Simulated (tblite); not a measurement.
**GFN1-xTB run of C3H7B (SMILES CC1BC1)**

Aim: the electronic atomisation energy of C3H7B at GFN1-xTB, from 4 runs. The job is set up through a Python script.

Program for the calculation: tblite 0.8.0.

15 further runs of the same task are left out: 15 set aside as unsound or not needed.

## (1) Starting point

C3H7B has 11 atoms, charge 0, and is taken as a singlet. As SMILES, `CC1BC1`. Geometry: relaxed at GFN2-xTB.

Bond lengths: C1–C2 1.517 Å, C2–B3 1.541 Å, C2–C4 1.529 Å, B3–C4 1.535 Å, C1–H5 1.091 Å, C1–H6 1.089 Å, C1–H7 1.088 Å, C2–H8 1.087 Å, B3–H9 1.154 Å, C4–H10 1.082 Å, C4–H11 1.083 Å. Some angles: C1–C2–B3 123.5°, C1–C2–C4 118.8°, B3–C2–C4 60.0°, C2–B3–C4 59.6°, C2–C4–B3 60.4°, C1–C2–H8 111.2°, B3–C2–H8 119.2°, C4–C2–H8 114.6°, C2–C1–H5 110.8°, C2–C1–H6 110.6°.

## (2) Energy and forces at GFN1-xTB

Contents of xtb_job.py:

```python
import json
import numpy as np
from tblite.interface import Calculator

symbols = ["C", "C", "B", "C", "H", "H", "H", "H", "H", "H", "H"]
numbers = np.array([6, 6, 5, 6, 1, 1, 1, 1, 1, 1, 1])
positions = np.array([  # bohr
    [-1.427405, 2.092966, 0.713126],
    [-0.702997, -0.327395, -0.643112],
    [1.878085, -0.742625, -1.925518],
    [1.248372, -2.076242, 0.573267],
    [-2.744506, 1.705497, 2.250229],
    [-2.324911, 3.412694, -0.586760],
    [0.238616, 3.001887, 1.504902],
    [-2.359663, -1.284504, -1.390328],
    [3.312992, -0.287749, -3.503212],
    [0.784954, -4.063591, 0.685952],
    [2.096462, -1.430957, 2.321472],
])

tb = Calculator("GFN1-xTB", numbers, positions, charge=0, uhf=0)
tb.set("accuracy", 0.1)
tb.add("spin-polarization", 1.0)
res = tb.singlepoint()

print(f"total energy: {res.get('energy') * 2625.4996:.8f} kJ/mol")
eps = np.atleast_2d(res.get("orbital-energies")) * 27.211386
occ = np.atleast_2d(res.get("orbital-occupations"))
filled = occ.sum(axis=0) if eps.shape[0] == 1 else occ[0]
homo = np.nonzero(filled > 0.5)[0].max()
print("  MO   occupation   energy/eV")
for i in range(max(0, homo - 4), min(eps.shape[1], homo + 5)):
    print(f"{i + 1:4d} {filled[i]:10.4f} {eps[0, i]:12.4f}")
mu = res.get("dipole") * 2.541746
print(f"Dipole moment: {np.linalg.norm(mu):.4f} D, components " + " ".join(f"{c:.4f}" for c in mu))
q = res.get("charges")
g = res.get("gradient")
print("atom     charge      dE/dx        dE/dy        dE/dz   (Eh/bohr)")
for i, s in enumerate(symbols):
    print(f"{s:<2}{i + 1:<3} {q[i]:9.4f} {g[i, 0]:12.7f} {g[i, 1]:12.7f} {g[i, 2]:12.7f}")
print(f"gradient norm {np.linalg.norm(g):.6f} Eh/bohr")
out = {k: np.asarray(res.get(k)).tolist() for k in ("energy", "gradient", "charges", "dipole", "orbital-energies", "orbital-occupations")}
out.update(symbols=symbols, positions=(positions * 0.529177210903).tolist())
json.dump(out, open("results.json", "w"))
```

The run is started by

```console
python xtb_job.py
```

Standard output:

```text
------------------------------------------------------------
  cycle        total energy    energy error   density error
------------------------------------------------------------
      1     -11.45362795682  -1.1632659E+01   4.3307464E-01
      2     -11.45875156047  -5.1236036E-03   2.5649109E-01
      3     -11.45875061770   9.4277356E-07   1.2450795E-02
      4     -11.45889012846  -1.3951076E-04   1.0136221E-03
      5     -11.45889367970  -3.5512335E-06   3.9135474E-04
      6     -11.45889387221  -1.9251616E-07   5.6564944E-05
      7     -11.45889388014  -7.9262303E-09   1.8723423E-05
      8     -11.45889388093  -7.9057827E-10   1.7317101E-06
------------------------------------------------------------

 total:                                   0.012 sec
total energy: -30085.32130082 kJ/mol
  MO   occupation   energy/eV
   7     1.0000     -13.9343
   8     1.0000     -13.4505
   9     1.0000     -12.8341
  10     1.0000     -11.6569
  11     1.0000     -11.0863
  12     0.0000      -7.4587
  13     0.0000      -3.2588
  14     0.0000      -2.8093
  15     0.0000      -2.3734
Dipole moment: 0.0898 D, components -0.0728 -0.0146 0.0504
atom     charge      dE/dx        dE/dy        dE/dz   (Eh/bohr)
C 1     -0.0723   -0.0004040   -0.0019205   -0.0017506
C 2     -0.1015    0.0032487   -0.0038481    0.0068828
B 3      0.2064    0.0079856    0.0013904   -0.0081581
C 4     -0.1626   -0.0072873    0.0035489   -0.0017085
H 5      0.0265    0.0005426    0.0008259   -0.0006763
H 6      0.0241    0.0006462   -0.0005298    0.0015777
H 7      0.0238   -0.0014489   -0.0010910   -0.0008993
H 8      0.0309    0.0007818    0.0015834    0.0013939
H 9     -0.0547   -0.0036859   -0.0009897    0.0040088
H 10     0.0393    0.0012465    0.0022487    0.0008601
H 11     0.0402   -0.0016252   -0.0012182   -0.0015306
gradient norm 0.018406 Eh/bohr
```

Wall time 0.32 s (1 thread of Intel Xeon at 2.50GHz (Skylake/Cascade Lake), shared host).

## (3) The B atom: a single-point energy at GFN1-xTB

Contents of calc.py:

```python
import json
import numpy as np
from tblite.interface import Calculator

symbols = ["B"]
numbers = np.array([5])
positions = np.array([  # bohr
    [0.000000, 0.000000, 0.000000],
])

tb = Calculator("GFN1-xTB", numbers, positions, charge=0, uhf=1)
tb.set("verbosity", 0)
tb.set("accuracy", 0.1)
tb.add("spin-polarization", 1.0)
sp = tb.singlepoint()

print(f"Energy: {sp.get('energy') * 2625.4996:.8f} kJ/mol")
eps = np.atleast_2d(sp.get("orbital-energies")) * 27.211386
occ = np.atleast_2d(sp.get("orbital-occupations"))
filled = occ.sum(axis=0) if eps.shape[0] == 1 else occ[0]
homo = np.nonzero(filled > 0.5)[0].max()
print(f"HOMO {eps[0, homo]:.4f} eV")
if homo + 1 < eps.shape[1]:
    print(f"LUMO {eps[0, homo + 1]:.4f} eV, gap {eps[0, homo + 1] - eps[0, homo]:.4f} eV")
mu = sp.get("dipole") * 2.541746
print(f"|mu|: {np.linalg.norm(mu):.4f} D, components " + " ".join(f"{c:.4f}" for c in mu))
q = sp.get("charges")
print("Charges:", " ".join(f"{s}{i + 1}={c:+.4f}" for i, (s, c) in enumerate(zip(symbols, q))))
out = {k: np.asarray(sp.get(k)).tolist() for k in ("energy", "gradient", "charges", "dipole", "orbital-energies", "orbital-occupations")}
out.update(symbols=symbols, positions=(positions * 0.529177210903).tolist())
json.dump(out, open("results.json", "w"))
```

Run the same way, it converges to -1.20966 Eh (log not shown).

## (4) The C atom: the energy at GFN1-xTB

Contents of run.py:

```python
import json
import numpy as np
from tblite.interface import Calculator

symbols = ["C"]
numbers = np.array([6])
positions = np.array([  # bohr
    [0.000000, 0.000000, 0.000000],
])

xtb = Calculator("GFN1-xTB", numbers, positions, charge=0, uhf=2)
xtb.set("accuracy", 0.1)
xtb.add("spin-polarization", 1.0)
sp = xtb.singlepoint()

print(f"Energy: {sp.get('energy') * 2625.4996:.8f} kJ/mol")
eps = np.atleast_2d(sp.get("orbital-energies")) * 27.211386
occ = np.atleast_2d(sp.get("orbital-occupations"))
filled = occ.sum(axis=0) if eps.shape[0] == 1 else occ[0]
homo = np.nonzero(filled > 0.5)[0].max()
print(f"HOMO {eps[0, homo]:.4f} eV")
if homo + 1 < eps.shape[1]:
    print(f"LUMO {eps[0, homo + 1]:.4f} eV, gap {eps[0, homo + 1] - eps[0, homo]:.4f} eV")
mu = sp.get("dipole") * 2.541746
print(f"dipole: {np.linalg.norm(mu):.4f} D, components " + " ".join(f"{c:.4f}" for c in mu))
q = sp.get("charges")
print("Charges:", " ".join(f"{s}{i + 1}={c:+.4f}" for i, (s, c) in enumerate(zip(symbols, q))))
out = {k: np.asarray(sp.get(k)).tolist() for k in ("energy", "gradient", "charges", "dipole", "orbital-energies", "orbital-occupations")}
out.update(symbols=symbols, positions=(positions * 0.529177210903).tolist())
json.dump(out, open("results.json", "w"))
```

Run the same way, it converges to -1.78467 Eh (log not shown).

## (5) The H atom: the energy at GFN1-xTB

Contents of script.py:

```python
import json
import numpy as np
from tblite.interface import Calculator

symbols = ["H"]
numbers = np.array([1])
positions = np.array([  # bohr
    [0.000000, 0.000000, 0.000000],
])

calculator = Calculator("GFN1-xTB", numbers, positions, charge=0, uhf=1)
calculator.set("accuracy", 0.1)
calculator.add("spin-polarization", 1.0)
result = calculator.singlepoint()

print(f"total energy: {result.get('energy'):.8f} Eh")
eps = np.atleast_2d(result.get("orbital-energies")) * 27.211386
occ = np.atleast_2d(result.get("orbital-occupations"))
filled = occ.sum(axis=0) if eps.shape[0] == 1 else occ[0]
homo = np.nonzero(filled > 0.5)[0].max()
print("  MO   occupation   energy/eV")
for i in range(max(0, homo - 4), min(eps.shape[1], homo + 5)):
    print(f"{i + 1:4d} {filled[i]:10.4f} {eps[0, i]:12.4f}")
mu = result.get("dipole") * 2.541746
print(f"|mu|: {np.linalg.norm(mu):.4f} D, components " + " ".join(f"{c:.4f}" for c in mu))
q = result.get("charges")
print("Charges:", " ".join(f"{s}{i + 1}={c:+.4f}" for i, (s, c) in enumerate(zip(symbols, q))))
out = {k: np.asarray(result.get(k)).tolist() for k in ("energy", "gradient", "charges", "dipole", "orbital-energies", "orbital-occupations")}
out.update(symbols=symbols, positions=(positions * 0.529177210903).tolist())
json.dump(out, open("results.json", "w"))
```

Run the same way, it converges to -0.43724 Eh (log not shown).

## (6) Outcome

Level: GFN1-xTB.

| quantity | value |
| --- | --- |
| molecule: total energy | -11.45889 Eh |
| molecule: dipole moment | 0.09 D |
| molecule: HOMO energy | -11.09 eV |
| molecule: LUMO energy | -7.46 eV |
| molecule: HOMO–LUMO gap | 3.63 eV |
| molecule: largest force on an atom | 0.591 eV/Å |
| B atom: total energy | -1.20966 Eh |
| B atom: dipole moment | 0.00 D |
| B atom: HOMO energy (as the program lists it) | -13.09 eV |
| B atom: LUMO energy (as the program lists it) | -8.14 eV |
| B atom: largest force on an atom | 0.000 eV/Å |
| C atom: total energy | -1.78467 Eh |
| C atom: dipole moment | 0.00 D |
| C atom: HOMO energy (as the program lists it) | -11.29 eV |
| C atom: largest force on an atom | 0.000 eV/Å |
| H atom: total energy | -0.43724 Eh |
| H atom: dipole moment | 0.00 D |
| H atom: HOMO energy (as the program lists it) | -12.87 eV |
| H atom: largest force on an atom | 0.000 eV/Å |
| electronic atomisation energy | 49.920 eV |

Taking the molecule apart into free atoms costs 49.92 eV (4817 kJ/mol), before zero-point energy and without spin-orbit coupling. The largest force (molecule) is 0.59 eV/Å: the shape isn't a stationary point for this species at this level. Tight-binding and semi-empirical models aren't fitted to free atoms, so this value can be far from the true one.
